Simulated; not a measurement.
# Ge3Cl: a trial structure relaxed, part 2 of 3

Aim: relax Ge3Cl from this start, anti-ReO3 type (Pm-3m, No. 221), and see where it ends.

DFT PBE, scalar-relativistic, plane waves, PAW.

### Step 3. Coarse relaxation (candidate A)

input.yaml

```yaml
crystal:
  lattice:
    - [4.6407838224, 0.0, 0.0]
    - [0.0, 4.6407838224, 0.0]
    - [0.0, 0.0, 4.6407838224]
  atoms:
    - { symbol: Ge, position: [0.5, 0.0, 0.0] }
    - { symbol: Ge, position: [0.0, 0.5, 0.0] }
    - { symbol: Ge, position: [0.0, 0.0, 0.5] }
    - { symbol: Cl, position: [0.0, 0.0, 0.0] }
basis:
  ecutwfc: 420
kpoints:
  mp_grid: { grid: [4, 4, 4] }
hamiltonian:
  xc: pbe
scf:
  occupations: { method: gaussian, width: 0.1 }
  lower_state_search: "off"
output:
  forces: true
  stress: true
  eigenvalues: true
relax:
  adjacent_minimum: "off"
  f_tol: 0.04
  max_steps: 70
  cell: { stress_tol: 0.4 }
```

Run with:

```bash
$ dft run input.yaml --threads 1 --pin off --max-ram 2560MiB --backend cpu --events-out ev --progress --plain --runs-dir out
```

What it wrote:

```text
Warning: RAYON_NUM_THREADS=1 ignored (pool sized by the plan → 1); use --threads N
Engine: dft, aarch64-unknown-linux-gnu
Pseudopotentials: kind: paw
Pseudopotential: Ge, paw, valence charge 14, recommended cutoff 420 eV (normal), Ge.paw
Pseudopotential: Cl, paw, valence charge 7, recommended cutoff 420 eV (normal), Cl.paw
Functional definition: PBE
  parameter kappa = 0.804
  parameter beta = 0.06672455060314922
  exchange = pbe_x(kappa = kappa, mu = beta*pi^2/3)
  correlation = pbe_c(beta = beta)
Crystal: 4 atoms, lattice volume = 99.948 Å³
Basis set: ecut = 420 eV, 1935 PW (Γ), exchange–correlation on 64×64×64 points (8 copies of the dense FFT grid, shifted against one another)
Bands: 30, of which v1, the nominal top of the filled ones, is band 25 counted from 1 (24 counted from 0)
Symmetry: 48 space group operations
Space group: Pm-3m (ITA 221), of the structure as read, at distance tolerance 4.6e-5 Å
k-points: 10 of 64
Non-local potential: Ge, projectors of the file, l = 0: 2, l = 1: 2, l = 2: 3, l = 3: 1
Non-local potential: Cl, projectors of the file, l = 0: 2, l = 1: 2, l = 2: 2
PAW form: soft (Blöchl's): semilocal exchange-correlation on the pseudo side does not see the compensation charge
PAW one-centre angular grid: Ge, 590 points (default); XC on 64 Gauss nodes
PAW one-centre angular grid: Cl, 110 points (default); XC on 64 Gauss nodes
Initial density: superposition of atomic densities (neutral atoms: chi_scale 0, normalization atom), corrected by the library's trained network
Initial wavefunctions: pseudopotential atomic-orbital guess
Functional: x = pbe(κ = 0.804, μ = 0.2195149727645171), c = pbe(β = 0.06672455060314922)
SCF iter   1: F=—  HF=-13958.726114 eV  |F-HF|=—  |Δ(HF+E_count)|=         —  Δρ=5.92e-3  dr2=9.29e-2  ethr=1.77e-3  ⟨swp⟩=6.1  Hψ=1187  notcnv=0
preconditioner: auto → LDOS  [insulator: Δε(μ)=0.252 eV  Ē_g=20.468 eV  σ=0.100 eV  W_gap=0.71  n_scr=26 (ndim 8)  ℏωp=26.0 eV  f_vac=0.090  D(μ)=3.27/eV (n_scr^D=26)  ε∞_Penn≈2.6  β→1.0]
SCF iter   2: F=—  HF=-13958.697360 eV  |F-HF|=—  |Δ(HF+E_count)|=   2.88e-2  Δρ=2.29e-3  dr2=9.75e-3  ethr=1.90e-4  ⟨swp⟩=2.0  Hψ=465  notcnv=0  defer=4
SCF iter   3: F=—  HF=-13958.699123 eV  |F-HF|=—  |Δ(HF+E_count)|=   1.76e-3  Δρ=1.61e-3  dr2=1.72e-3  ethr=1.99e-5  ⟨swp⟩=2.0  Hψ=551  notcnv=0  defer=5
SCF iter   4: F=—  HF=-13958.696964 eV  |F-HF|=—  |Δ(HF+E_count)|=   2.16e-3  Δρ=3.14e-4  dr2=7.06e-5  ethr=3.51e-6  ⟨swp⟩=2.0  Hψ=538  notcnv=0  defer=5
SCF iter   5: F=—  HF=-13958.697190 eV  |F-HF|=—  |Δ(HF+E_count)|=   2.27e-4  Δρ=6.92e-5  dr2=5.33e-6  ethr=1.44e-7  ⟨swp⟩=2.0  Hψ=538  notcnv=0  defer=5
SCF iter   6: F=—  HF=-13958.697195 eV  |F-HF|=—  |Δ(HF+E_count)|=   5.19e-6  Δρ=1.58e-5  dr2=4.18e-7  ethr=1.09e-8  ⟨swp⟩=2.0  Hψ=380  notcnv=0  defer=5
SCF iter   7: F=-13958.697196 eV  HF=-13958.697196 eV  |F-HF|=1.08e-8  |Δ(HF+E_count)|=   2.42e-7  Δρ=4.59e-6  dr2=1.30e-8  ethr=2.04e-10  ⟨swp⟩=8.1  Hψ=1174  notcnv=0
SCF 1 converged in 7 iterations: F = -13958.697196 eV  dr2 = 1.30e-8
relax step   1: F+E_penalty+E_count = -13958.69719553 eV  Δ(F+E_penalty+E_count) = +0.000e0 eV  max|allowed force component| = 6.291e-29 eV/Å  Δτ_max = 0.0000 Å  P = +13.916 GPa  Ω = 99.948 Å³  (7 SCF iters, dr2 threshold 1.00e-7 eV, accepted)
Crystal: 4 atoms, lattice volume = 115.290 Å³
Basis set: ecut = 420 eV, 2301 PW (Γ), exchange–correlation on 64×64×64 points (8 copies of the dense FFT grid, shifted against one another)
Initial density: handed on by an earlier stage of this run
Initial wavefunctions: those handed on with the density
iter 1 solved again at ethr=1.51e-5 eV; its pass at ethr=3.10e-3 eV (dr2=7.41e-3 eV) is discarded
SCF iter   1: F=—  HF=-13959.571337 eV  |F-HF|=—  |Δ(HF+E_count)|=         —  Δρ=2.20e-3  dr2=6.66e-3  ethr=1.51e-5  ⟨swp⟩=2.1  Hψ=1613  notcnv=0
preconditioner: auto → LDOS  [insulator: Δε(μ)=0.107 eV  Ē_g=20.009 eV  σ=0.100 eV  W_gap=0.53  n_scr=26 (ndim 8)  ℏωp=24.2 eV  f_vac=0.119  D(μ)=4.75/eV (n_scr^D=32)  ε∞_Penn≈2.5  β→1.0]
SCF iter   2: F=—  HF=-13959.571805 eV  |F-HF|=—  |Δ(HF+E_count)|=   4.68e-4  Δρ=8.08e-4  dr2=6.64e-4  ethr=1.36e-5  ⟨swp⟩=2.0  Hψ=545  notcnv=0
SCF iter   3: F=—  HF=-13959.572132 eV  |F-HF|=—  |Δ(HF+E_count)|=   3.26e-4  Δρ=6.83e-4  dr2=4.29e-4  ethr=1.35e-6  ⟨swp⟩=2.0  Hψ=546  notcnv=0
SCF iter   4: F=—  HF=-13959.571676 eV  |F-HF|=—  |Δ(HF+E_count)|=   4.56e-4  Δρ=1.26e-4  dr2=2.25e-5  ethr=8.76e-7  ⟨swp⟩=2.0  Hψ=545  notcnv=0
SCF iter   5: F=—  HF=-13959.571804 eV  |F-HF|=—  |Δ(HF+E_count)|=   1.28e-4  Δρ=1.72e-5  dr2=8.95e-7  ethr=4.60e-8  ⟨swp⟩=2.0  Hψ=387  notcnv=0
SCF iter   6: F=-13959.571804 eV  HF=-13959.571804 eV  |F-HF|=8.63e-9  |Δ(HF+E_count)|=   5.00e-7  Δρ=6.24e-6  dr2=1.41e-7  ethr=8.16e-10  ⟨swp⟩=5.6  Hψ=1192  notcnv=0
SCF 2 converged in 6 iterations: F = -13959.571804 eV  dr2 = 1.41e-7
relax step   2: F+E_penalty+E_count = -13959.57180417 eV  Δ(F+E_penalty+E_count) = -8.746e-1 eV  max|allowed force component| = 3.665e-30 eV/Å  Δτ_max = 0.0000 Å  P = +5.259 GPa  Ω = 115.290 Å³  energy of the carried Pulay correction = -1.803e-3 eV  (6 SCF iters, dr2 threshold 4.00e-7 eV, accepted)
Crystal: 4 atoms, lattice volume = 127.106 Å³
Basis set: ecut = 420 eV, 2517 PW (Γ), exchange–correlation on 64×64×64 points (8 copies of the dense FFT grid, shifted against one another)
iter 1 solved again at ethr=1.96e-5 eV; its pass at ethr=3.10e-3 eV (dr2=9.61e-3 eV) is discarded
SCF iter   1: F=—  HF=-13959.803125 eV  |F-HF|=—  |Δ(HF+E_count)|=         —  Δρ=1.85e-3  dr2=9.09e-3  ethr=1.96e-5  ⟨swp⟩=2.6  Hψ=1718  notcnv=0
preconditioner: auto → LDOS  [metal: Δε(μ)=0.044 eV  Ē_g=7.115 eV  σ=0.100 eV  W_gap=0.24  n_scr=26 (ndim 8)  ℏωp=13.6 eV  f_vac=0.133  D(μ)=6.23/eV (n_scr^D=56)  β→1.0]
SCF iter   2: F=—  HF=-13959.800978 eV  |F-HF|=—  |Δ(HF+E_count)|=   2.15e-3  Δρ=8.40e-4  dr2=1.15e-3  ethr=1.86e-5  ⟨swp⟩=2.0  Hψ=545  notcnv=0
SCF iter   3: F=—  HF=-13959.801024 eV  |F-HF|=—  |Δ(HF+E_count)|=   4.61e-5  Δρ=6.89e-4  dr2=5.78e-4  ethr=2.34e-6  ⟨swp⟩=2.0  Hψ=546  notcnv=0
SCF iter   4: F=—  HF=-13959.800495 eV  |F-HF|=—  |Δ(HF+E_count)|=   5.29e-4  Δρ=1.00e-4  dr2=1.32e-5  ethr=1.18e-6  ⟨swp⟩=2.0  Hψ=546  notcnv=0
SCF iter   5: F=—  HF=-13959.800618 eV  |F-HF|=—  |Δ(HF+E_count)|=   1.22e-4  Δρ=1.58e-5  dr2=4.12e-7  ethr=2.70e-8  ⟨swp⟩=3.0  Hψ=564  notcnv=0
SCF iter   6: F=-13959.800618 eV  HF=-13959.800618 eV  |F-HF|=6.08e-8  |Δ(HF+E_count)|=   7.12e-7  Δρ=4.90e-6  dr2=9.74e-8  ethr=8.16e-10  ⟨swp⟩=5.5  Hψ=1175  notcnv=0
SCF 3 converged in 6 iterations: F = -13959.800618 eV  dr2 = 9.74e-8
relax step   3: F+E_penalty+E_count = -13959.80061836 eV  Δ(F+E_penalty+E_count) = -2.288e-1 eV  max|allowed force component| = 7.765e-30 eV/Å  Δτ_max = 0.0000 Å  P = +1.236 GPa  Ω = 127.106 Å³  energy of the carried Pulay correction = -3.027e-3 eV  (6 SCF iters, dr2 threshold 4.00e-7 eV, accepted)
Crystal: 4 atoms, lattice volume = 131.235 Å³
Basis set: ecut = 420 eV, 2553 PW (Γ), exchange–correlation on 64×64×64 points (8 copies of the dense FFT grid, shifted against one another)
iter 1 solved again at ethr=3.98e-6 eV; its pass at ethr=3.10e-3 eV (dr2=1.95e-3 eV) is discarded
SCF iter   1: F=—  HF=-13959.818343 eV  |F-HF|=—  |Δ(HF+E_count)|=         —  Δρ=7.48e-4  dr2=1.88e-3  ethr=3.98e-6  ⟨swp⟩=2.6  Hψ=1667  notcnv=0
preconditioner: auto → LDOS  [metal: Δε(μ)=0.022 eV  Ē_g=6.988 eV  σ=0.100 eV  W_gap=0.12  n_scr=26 (ndim 8)  ℏωp=13.4 eV  f_vac=0.135  D(μ)=6.78/eV (n_scr^D=80)  β→1.0]
SCF iter   2: F=—  HF=-13959.817843 eV  |F-HF|=—  |Δ(HF+E_count)|=   5.00e-4  Δρ=3.71e-4  dr2=2.81e-4  ethr=3.83e-6  ⟨swp⟩=2.0  Hψ=545  notcnv=0
SCF iter   3: F=—  HF=-13959.817968 eV  |F-HF|=—  |Δ(HF+E_count)|=   1.25e-4  Δρ=3.19e-4  dr2=1.28e-4  ethr=5.74e-7  ⟨swp⟩=2.0  Hψ=547  notcnv=0
SCF iter   4: F=—  HF=-13959.817849 eV  |F-HF|=—  |Δ(HF+E_count)|=   1.19e-4  Δρ=3.53e-5  dr2=1.12e-6  ethr=2.61e-7  ⟨swp⟩=2.0  Hψ=547  notcnv=0
SCF iter   5: F=-13959.817851 eV  HF=-13959.817851 eV  |F-HF|=6.11e-8  |Δ(HF+E_count)|=   2.07e-6  Δρ=5.57e-6  dr2=2.60e-8  ethr=8.16e-10  ⟨swp⟩=7.0  Hψ=1424  notcnv=0
SCF 4 converged in 5 iterations: F = -13959.817851 eV  dr2 = 2.60e-8
relax step   4: F+E_penalty+E_count = -13959.81785073 eV  Δ(F+E_penalty+E_count) = -1.723e-2 eV  max|allowed force component| = 6.401e-30 eV/Å  Δτ_max = 0.0000 Å  P = +0.160 GPa  Ω = 131.235 Å³  energy of the carried Pulay correction = -3.425e-3 eV  (5 SCF iters, dr2 threshold 4.00e-7 eV, accepted)
Basis set: ecut = 420 eV, 2553 PW (Γ), exchange–correlation on 72×72×72 points (8 copies of the dense FFT grid, shifted against one another)
Initial wavefunctions: pseudopotential atomic-orbital guess (no wavefunctions were taken with the density)
iter 1 solved again at ethr=1.92e-6 eV; its pass at ethr=3.10e-3 eV (dr2=9.42e-4 eV) is discarded
SCF iter   1: F=—  HF=-13959.575890 eV  |F-HF|=—  |Δ(HF+E_count)|=         —  Δρ=4.37e-3  dr2=9.63e-4  ethr=1.92e-6  ⟨swp⟩=2.7  Hψ=1769  notcnv=0
preconditioner: auto → LDOS  [metal: Δε(μ)=0.020 eV  Ē_g=6.983 eV  σ=0.100 eV  W_gap=0.11  n_scr=26 (ndim 8)  ℏωp=13.4 eV  f_vac=0.135  D(μ)=6.78/eV (n_scr^D=80)  β→1.0]
SCF iter   2: F=—  HF=-13959.841723 eV  |F-HF|=—  |Δ(HF+E_count)|=   2.66e-1  Δρ=5.36e-4  dr2=4.27e-4  ethr=1.92e-6  ⟨swp⟩=2.9  Hψ=594  notcnv=0
SCF iter   3: F=—  HF=-13959.839387 eV  |F-HF|=—  |Δ(HF+E_count)|=   2.34e-3  Δρ=3.40e-4  dr2=4.97e-5  ethr=8.72e-7  ⟨swp⟩=2.0  Hψ=549  notcnv=0
SCF iter   4: F=—  HF=-13959.841365 eV  |F-HF|=—  |Δ(HF+E_count)|=   1.98e-3  Δρ=1.03e-4  dr2=1.63e-5  ethr=1.01e-7  ⟨swp⟩=2.0  Hψ=541  notcnv=0
SCF iter   5: F=—  HF=-13959.841510 eV  |F-HF|=—  |Δ(HF+E_count)|=   1.45e-4  Δρ=2.40e-5  dr2=1.71e-6  ethr=3.33e-8  ⟨swp⟩=2.2  Hψ=379  notcnv=0
SCF iter   6: F=—  HF=-13959.841515 eV  |F-HF|=—  |Δ(HF+E_count)|=   5.22e-6  Δρ=3.36e-6  dr2=4.18e-8  ethr=3.50e-9  ⟨swp⟩=2.2  Hψ=389  notcnv=0
SCF iter   7: F=-13959.841515 eV  HF=-13959.841515 eV  |F-HF|=9.75e-10  |Δ(HF+E_count)|=   3.83e-8  Δρ=6.66e-7  dr2=8.75e-10  ethr=5.22e-12  ⟨swp⟩=3.3  Hψ=1112  notcnv=0
SCF 5 converged in 7 iterations: F = -13959.841515 eV  dr2 = 8.75e-10
relax step   5: F+E_penalty+E_count = -13959.84151495 eV  Δ(F+E_penalty+E_count) = -2.366e-2 eV  max|allowed force component| = 9.557e-30 eV/Å  Δτ_max = 0.0000 Å  P = +0.568 GPa  Ω = 131.235 Å³  stress off target by 5.68e-1 GPa  SCF on the basis re-selected at this cell (its energy is not comparable with the rows above)  (7 SCF iters)
basis re-selected at this cell: Δ(F+E_penalty+E_count) = -2.366e-2 eV, ΔP = +0.408 GPa vs the last step (what re-selecting the basis moved, of the pressure what is left beyond the Pulay correction that the steps carried, after the strain that the cell walked since its last selection, with what the two solves' SCF thresholds leave and, on support functions, any second-order correction that the steps lacked; it is no measure of the basis error at this ecutwfc). The dense FFT grid was sized anew with the basis: this SCF ran on 36×36×36 points, the steps before it on 32×32×32, so part of this shift can come from that change (see relax.cell in the input reference). This SCF's stress stands 5.68e-1 GPa from its target on what of the cell is left free (relax.cell.stress_tol is 4.00e-1 GPa) and its largest allowed force component is 9.56e-30 eV/Å (relax.f_tol is 4.00e-2 eV/Å): not within both, so this SCF does not close the relaxation
Crystal: 4 atoms, lattice volume = 133.575 Å³
iter 1 solved again at ethr=1.66e-6 eV; its pass at ethr=3.10e-3 eV (dr2=8.14e-4 eV) is discarded
SCF iter   1: F=—  HF=-13959.846389 eV  |F-HF|=—  |Δ(HF+E_count)|=         —  Δρ=4.54e-4  dr2=7.79e-4  ethr=1.66e-6  ⟨swp⟩=2.3  Hψ=1466  notcnv=0
preconditioner: auto → LDOS  [metal: Δε(μ)=0.018 eV  Ē_g=6.985 eV  σ=0.100 eV  W_gap=0.10  n_scr=26 (ndim 8)  ℏωp=13.2 eV  f_vac=0.139  D(μ)=6.96/eV (n_scr^D=80)  β→1.0]
SCF iter   2: F=—  HF=-13959.846165 eV  |F-HF|=—  |Δ(HF+E_count)|=   2.24e-4  Δρ=1.78e-4  dr2=1.10e-4  ethr=1.59e-6  ⟨swp⟩=2.0  Hψ=365  notcnv=0
SCF iter   3: F=—  HF=-13959.846261 eV  |F-HF|=—  |Δ(HF+E_count)|=   9.65e-5  Δρ=1.33e-4  dr2=2.09e-5  ethr=2.24e-7  ⟨swp⟩=2.0  Hψ=547  notcnv=0
SCF iter   4: F=—  HF=-13959.846241 eV  |F-HF|=—  |Δ(HF+E_count)|=   1.97e-5  Δρ=3.01e-5  dr2=8.42e-7  ethr=4.28e-8  ⟨swp⟩=2.0  Hψ=547  notcnv=0
SCF iter   5: F=-13959.846242 eV  HF=-13959.846242 eV  |F-HF|=6.54e-8  |Δ(HF+E_count)|=   7.47e-7  Δρ=5.78e-6  dr2=2.72e-8  ethr=8.16e-10  ⟨swp⟩=5.4  Hψ=1178  notcnv=0
SCF 6 converged in 5 iterations: F = -13959.846242 eV  dr2 = 2.72e-8
relax step   6: F+E_penalty+E_count = -13959.84624220 eV  Δ(F+E_penalty+E_count) = -4.727e-3 eV  max|allowed force component| = 5.766e-29 eV/Å  Δτ_max = 0.0000 Å  P = +0.120 GPa  Ω = 133.575 Å³  energy of the carried Pulay correction = -2.387e-4 eV  (5 SCF iters, dr2 threshold 4.00e-7 eV, accepted)
iter 1 solved again at ethr=1.13e-7 eV; its pass at ethr=3.10e-3 eV (dr2=5.55e-5 eV) is discarded
SCF iter   1: F=—  HF=-13959.827381 eV  |F-HF|=—  |Δ(HF+E_count)|=         —  Δρ=5.71e-4  dr2=3.41e-5  ethr=1.13e-7  ⟨swp⟩=3.1  Hψ=1902  notcnv=0
preconditioner: auto → LDOS  [metal: Δε(μ)=0.014 eV  Ē_g=6.979 eV  σ=0.100 eV  W_gap=0.08  n_scr=26 (ndim 8)  ℏωp=13.2 eV  f_vac=0.139  D(μ)=6.97/eV (n_scr^D=80)  β→1.0]
SCF iter   2: F=—  HF=-13959.846473 eV  |F-HF|=—  |Δ(HF+E_count)|=   1.91e-2  Δρ=3.45e-5  dr2=6.19e-6  ethr=6.95e-8  ⟨swp⟩=2.8  Hψ=412  notcnv=0
SCF iter   3: F=—  HF=-13959.846469 eV  |F-HF|=—  |Δ(HF+E_count)|=   4.72e-6  Δρ=2.40e-5  dr2=2.18e-6  ethr=1.26e-8  ⟨swp⟩=1.9  Hψ=343  notcnv=0
SCF iter   4: F=—  HF=-13959.846478 eV  |F-HF|=—  |Δ(HF+E_count)|=   8.92e-6  Δρ=7.70e-6  dr2=3.03e-7  ethr=4.46e-9  ⟨swp⟩=2.0  Hψ=354  notcnv=0
SCF iter   5: F=—  HF=-13959.846478 eV  |F-HF|=—  |Δ(HF+E_count)|=   7.19e-7  Δρ=2.90e-6  dr2=8.83e-9  ethr=6.19e-10  ⟨swp⟩=3.0  Hψ=596  notcnv=0
SCF iter   6: F=-13959.846478 eV  HF=-13959.846478 eV  |F-HF|=8.04e-9  |Δ(HF+E_count)|=   1.08e-8  Δρ=9.65e-7  dr2=1.66e-9  ethr=5.22e-12  ⟨swp⟩=4.5  Hψ=1089  notcnv=0
SCF 7 converged in 6 iterations: F = -13959.846478 eV  dr2 = 1.66e-9
relax step   7: F+E_penalty+E_count = -13959.84647831 eV  Δ(F+E_penalty+E_count) = -2.361e-4 eV  max|allowed force component| = 3.980e-29 eV/Å  Δτ_max = 0.0000 Å  P = +0.115 GPa  Ω = 133.575 Å³  stress off target by 1.15e-1 GPa  SCF on the basis re-selected at this cell (its energy is not comparable with the rows above)  (6 SCF iters)
basis re-selected at this cell: Δ(F+E_penalty+E_count) = -2.361e-4 eV, ΔP = -0.005 GPa vs the last step (what re-selecting the basis moved, of the pressure what is left beyond the Pulay correction that the steps carried, after the strain that the cell walked since its last selection, with what the two solves' SCF thresholds leave and, on support functions, any second-order correction that the steps lacked; it is no measure of the basis error at this ecutwfc). This SCF's stress stands 1.15e-1 GPa from its target on what of the cell is left free (relax.cell.stress_tol is 4.00e-1 GPa) and its largest allowed force component is 3.98e-29 eV/Å (relax.f_tol is 4.00e-2 eV/Å): within both
SCF converged after 6 iterations
Free energy (F): -13959.846478 eV
Harris-Foulkes:  -13959.846478 eV  (|F-HF|=8.04e-9)
Internal energy: -13959.811490 eV  (E = F + TS)
E sigma→0 (E₀):  -13959.828984 eV
Entropy (-TS):   -0.034988 eV (-8.747 meV/atom)
Fermi energy:    4.326819 eV
--- Per-component energies (eV) ---
  E_band       = -681.451376
  E_kinetic    = 485.286013
  E_local      = -8962.904673  (includes V_loc(G=0)·N_el)
  E_nonlocal   = 1267.428264
  E_hartree    = 3869.628518
  E_xc         = -328.521873
  E_vxc        = -307.925703  (∫ρ·V_xc dr)
  E_paw        = -6700.811305  (= ΣΔE_a)
  E_vpaw       = -902.596866  (= ΣTr[D̂ρ^β])
  E_aug_tail   = 0.001145  (compensation charges beyond the density's cutoff)
  E_ewald      = -3589.917578
  E_smearing   = -0.034988  (= −TS)
  E_closure    = 0.000000  (closes the sum)
  Σ components = -13959.846478   (vs F -13959.846478, Δ=0.00e0)
--- Forces (eV/Å), atoms counted from 1 ---
  atom   1  Ge    -0.00000000     0.00000000     0.00000000
  atom   2  Ge    -0.00000000     0.00000000     0.00000000
  atom   3  Ge     0.00000000    -0.00000000    -0.00000000
  atom   4  Cl    -0.00000000    -0.00000000    -0.00000000
  max |Σ_I F_I| component: 2.59e-29 eV/Å
--- Stress (GPa, compression-positive) ---
        0.115058       0.000000       0.000000
        0.000000       0.115058       0.000000
        0.000000       0.000000       0.115058
  P = ⅓ Tr σ = 0.1151 GPa (1.151 kbar)
--- Band table (eV; the first three rows and the last of 10) ---
  k-point 0: bands = ["-21.2551", "-21.2082", "-21.2082", "-21.1676", "-21.1676", "-21.1676", "-21.1455", "-21.1455", "-21.1455", "-21.0260", "-21.0260", "-21.0221", "-21.0221", "-21.0221", "-21.0153", "-14.2899", "-3.9581", "-3.5161", "-3.5161", "-3.5161", "-3.0847", "-3.0847", "4.5641", "4.5641", "4.5641", "5.5319", "5.5319", "5.5319", "8.4008", "8.8892"]
  k-point 1: bands = ["-21.2483", "-21.2116", "-21.2082", "-21.1675", "-21.1644", "-21.1644", "-21.1488", "-21.1488", "-21.1455", "-21.0259", "-21.0246", "-21.0221", "-21.0221", "-21.0221", "-21.0166", "-14.2793", "-5.0711", "-3.6528", "-3.4761", "-3.4761", "-3.0543", "-1.0593", "4.0940", "4.3312", "4.3312", "5.0462", "5.1711", "5.1711", "7.1585", "9.0134"]
  k-point 2: bands = ["-21.2395", "-21.2169", "-21.2081", "-21.1675", "-21.1568", "-21.1568", "-21.1566", "-21.1566", "-21.1455", "-21.0259", "-21.0224", "-21.0221", "-21.0221", "-21.0221", "-21.0187", "-14.2686", "-5.6138", "-3.6265", "-3.4348", "-3.4348", "-3.0232", "0.6903", "3.9268", "4.0081", "4.0081", "4.6637", "4.7586", "5.0751", "5.0751", "9.1565"]
  k-point 9: bands = ["-21.2179", "-21.2179", "-21.2179", "-21.1586", "-21.1586", "-21.1586", "-21.1544", "-21.1544", "-21.1544", "-21.0262", "-21.0218", "-21.0218", "-21.0218", "-21.0201", "-21.0201", "-14.2306", "-5.4363", "-5.4363", "-5.4363", "0.8020", "0.8020", "0.8020", "1.9922", "1.9922", "1.9922", "4.3193", "5.1083", "5.1083", "7.5472", "7.5472"]
--- Relaxed structure (5 steps of the walk, 5 accepted, 2 SCFs on fresh bases) ---
  F+E_penalty+E_count = -13959.84647831 eV   max|allowed force component| = 3.980e-29 eV/Å   (the final SCF, on the basis selected at the relaxed cell)
  cell:  # Å, volume = 133.5751 Å³
    - [5.111815042215216, -3.209883240645393e-33, -6.41976648129079e-35]
    - [3.8518598887744726e-34, 5.111815042215216, 0.0]
    - [-6.419766481290786e-35, 2.5679065925163143e-34, 5.111815042215216]
  atoms:
    - { symbol: Ge, position: [0.49999999999999994, 9.268355749957435e-34, 2.201689929938446e-47] }
    - { symbol: Ge, position: [-9.406689417865643e-34, 0.49999999999999994, -1.1066693432782222e-34] }
    - { symbol: Ge, position: [-8.300020074588695e-34, -5.671680384301963e-34, 0.49999999999999994] }
    - { symbol: Cl, position: [9.960024089507492e-34, -1.7983376828274924e-34, -1.1066693432780965e-34] }
```

It took 15 s on 1 thread of Arm Neoverse V2, shared host; peak memory 0.37 GiB.

The steps of the relaxation:

```
step  energy from step 1 (eV/cell)  largest force component (eV/Å)  pressure (GPa)  volume (Å³)
   1                        0.0000                          0.0000           13.92        99.95
   2                       -0.8746                          0.0000            5.26       115.29
   3                       -1.1034                          0.0000            1.24       127.11
   4                       -1.1207                          0.0000            0.16       131.23
   5                       -1.1443                          0.0000            0.57       131.23
   6                       -1.1490                          0.0000            0.12       133.58
   7                       -1.1493                          0.0000            0.12       133.58
```

Step 1 is the start. Steps 5, 7 each repeat the geometry before them on a plane-wave basis chosen anew, so the energy can jump there without any move.

|  | before | after | change |
| --- | --- | --- | --- |
| a (Å) | 4.641 | 5.112 | +10.1 % |
| b (Å) | 4.641 | 5.112 | +10.1 % |
| c (Å) | 4.641 | 5.112 | +10.1 % |
| volume (Å³/atom) | 24.99 | 33.39 | +33.6 % |
| shortest distance (Å) | 2.320 | 2.556 | +10.1 % |
| space group (0.01 Å) | Pm-3m | Pm-3m | same |

Forces and stress were held to the start's 48 operations: a distortion of lower symmetry was not tested.

(Part 2 of 3 ends here.)
